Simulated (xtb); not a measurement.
# SiCNClOF2 (SMILES O=C=N[Si](F)(F)Cl): GFN2-xTB (symmetry threshold 0.05)

Wanted: the harmonic vibrations of SiCNClOF2. 

Program for the calculation: xtb 6.7.1.

1 further run of the same task is left out (set aside as unsound or not needed).

**1. The structure to begin with**

SiCNClOF2: 7 atoms, total charge 0, spin state singlet. As SMILES, `O=C=N[Si](F)(F)Cl`. The shape was relaxed beforehand at GFN2-xTB. This is one conformer, not always the lowest.

Bond lengths: O1–C2 1.148 Å, C2–N3 1.191 Å, N3–Si4 1.698 Å, Si4–F5 1.588 Å, Si4–F6 1.588 Å, Si4–Cl7 1.966 Å. Angles: O1–C2–N3 176.6°, C2–N3–Si4 162.3°, N3–Si4–F5 106.5°, N3–Si4–F6 106.3°, N3–Si4–Cl7 115.1°, F5–Si4–F6 103.1°, F5–Si4–Cl7 112.4°, F6–Si4–Cl7 112.4°.

**2. Vibrational wavenumbers at GFN2-xTB (symmetry threshold 0.05)**

Contents of xcontrol:

```
$symmetry
   desy=0.05
$end
```

Contents of coord:

```
$coord
     -3.114079680771      3.575059471612      3.187060903704  o
     -2.082270319464      2.184504502806      1.879653884382  c
     -1.125898825052      0.723311571462      0.459524701725  n
      1.024949655475     -1.146005511018     -1.013422326114  si
      1.054278204929     -0.304775029380     -3.893383837305  f
     -0.176084680293     -3.893308248260     -1.118944632913  f
      4.419086747915     -1.138786757222      0.499511306522  cl
$end
```

Started as:

```console
$ xtb coord --input xcontrol --hess --gfn 2 | tee out.txt
```

The program printed:

```text
* xtb version 6.7.1
[...]
          :  # basis functions                  40          :
[...]
          :  # electrons                        40          :
[...]
          :  Hamiltonian                  GFN2-xTB          :
[...]
          :  net charge                          0          :
          :  unpaired electrons                  0          :
[...]
   *** convergence criteria satisfied after 13 iterations ***
[...]
         ::                     SUMMARY                     ::
         :::::::::::::::::::::::::::::::::::::::::::::::::::::
         :: total energy             -25.080739528454 Eh    ::
         :: gradient norm              0.000162933669 Eh/a0 ::
         :: HOMO-LUMO gap              6.165042815879 eV    ::
         ::.................................................::
         :: SCC energy               -25.271280360222 Eh    ::
         :: -> isotropic ES            0.063240626667 Eh    ::
         :: -> anisotropic ES          0.002690909029 Eh    ::
         :: -> anisotropic XC          0.001478474044 Eh    ::
         :: -> dispersion             -0.005649575087 Eh    ::
         :: repulsion energy           0.190540831769 Eh    ::
         :: add. restraining           0.000000000000 Eh    ::
         :: total charge               0.000000000000 e     ::
         :::::::::::::::::::::::::::::::::::::::::::::::::::::
[...]
        20        2.0000           -0.4717398             -12.8367 (HOMO)
        21                         -0.2451805              -6.6717 (LUMO)
[...]
     #   Z          covCN         q      C6AA      α(0)
     1   8 o        0.856    -0.221    18.406     5.752
     2   6 c        1.783     0.340    23.662     7.863
     3   7 n        1.732    -0.240    27.040     7.694
     4  14 si       3.053     0.665   156.717    27.160
     5   9 f        0.705    -0.216    11.416     3.990
     6   9 f        0.705    -0.216    11.414     3.989
     7  17 cl       0.806    -0.113   102.553    15.492
[...]
     #   Z sym  total        # sym  WBO       # sym  WBO       # sym  WBO
 ---------------------------------------------------------------------------
     1   8 o    2.391 --     2 c    1.958     3 n    0.348
     2   6 c    3.947 --     1 o    1.958     3 n    1.956
     3   7 n    3.456 --     2 c    1.956     4 si   1.021     1 o    0.348
     4  14 si   4.513 --     7 cl   1.195     6 f    1.109     5 f    1.109
                             3 n    1.021
     5   9 f    1.254 --     4 si   1.109
     6   9 f    1.254 --     4 si   1.109
     7  17 cl   1.370 --     4 si   1.195
 ---------------------------------------------------------------------------
[...]
molecular dipole:
                 x           y           z       tot (Debye)
 q only:        0.242       0.055       0.180
   full:        0.396       0.071       0.265       1.225
molecular quadrupole (traceless):
[...]
 projected vibrational frequencies (cm⁻¹)
eigval :       -0.00    -0.00    -0.00     0.00     0.00     0.00
eigval :       27.02    55.45   152.95   162.73   235.56   237.35
eigval :      255.05   493.33   495.16   520.14   716.61   878.15
eigval :      912.00  1556.93  2522.54
 reduced masses (amu)
   1: 22.30   2: 23.20   3: 21.31   4: 23.55   5: 15.77   6: 30.06   7: 16.16   8: 22.47
   9: 21.82  10: 19.92  11: 19.92  12: 20.70  13: 22.57  14: 16.96  15: 12.90  16: 22.87
  17: 24.12  18: 22.93  19: 23.17  20: 15.07  21: 12.88
[...]
         ::                  THERMODYNAMIC                  ::
         :::::::::::::::::::::::::::::::::::::::::::::::::::::
         :: total free energy         -25.094015934793 Eh   ::
         ::.................................................::
         :: total energy              -25.080739529715 Eh   ::
         :: zero point energy           0.021006927206 Eh   ::
         :: G(RRHO) w/o ZPVE           -0.034283332284 Eh   ::
         :: G(RRHO) contrib.           -0.013276405078 Eh   ::
         :::::::::::::::::::::::::::::::::::::::::::::::::::::
[...]
          | TOTAL ENERGY              -25.080739529715 Eh   |
          | TOTAL ENTHALPY            -25.050610702073 Eh   |
          | TOTAL FREE ENERGY         -25.094015934793 Eh   |
          | GRADIENT NORM               0.000161408089 Eh/α |
[...]
```

Standard error:

```text
normal termination of xtb
```

It also wrote vibspectrum:

```text
$vibrational spectrum
#  mode     symmetry     wave number   IR intensity    selection rules
#                         cm**(-1)      (km*mol⁻¹)        IR
     1                      -0.00         0.00000          -
     2                      -0.00         0.00000          -
     3                      -0.00         0.00000          -
     4                       0.00         0.00000          -
     5                       0.00         0.00000          -
     6                       0.00         0.00000          -
     7        a             27.02         0.03765         YES
     8        a             55.45         0.33839         YES
     9        a            152.95         0.50211         YES
    10        a            162.73         1.92168         YES
    11        a            235.56        57.93518         YES
    12        a            237.35        36.70856         YES
    13        a            255.05        79.49741         YES
    14        a            493.33        50.94998         YES
    15        a            495.16        42.78254         YES
    16        a            520.14         0.43016         YES
    17        a            716.61       320.32871         YES
    18        a            878.15       252.56179         YES
    19        a            912.00       224.95329         YES
    20        a           1556.93        53.25457         YES
    21        a           2522.54      1869.46366         YES
$end
```

Run time: 0.55 s. Hardware: 1 thread of Intel Xeon at 2.70GHz, shared host.

**3. Summary of results**

Level: GFN2-xTB (symmetry threshold 0.05).

```
                      quantity          value
                  total energy   -25.08074 Eh
                 dipole moment         1.23 D
                   HOMO energy      -12.84 eV
                   LUMO energy       -6.67 eV
                 HOMO–LUMO gap        6.17 eV
             dispersion energy  -14.83 kJ/mol
mean polarisability (D4 model)     71.9 bohr³
    lowest harmonic wavenumber        27 cm⁻¹
   highest harmonic wavenumber      2523 cm⁻¹
             zero-point energy    55.2 kJ/mol
```

What this shows: All 15 modes are real, though the softest (27 cm⁻¹) is within numerical noise.
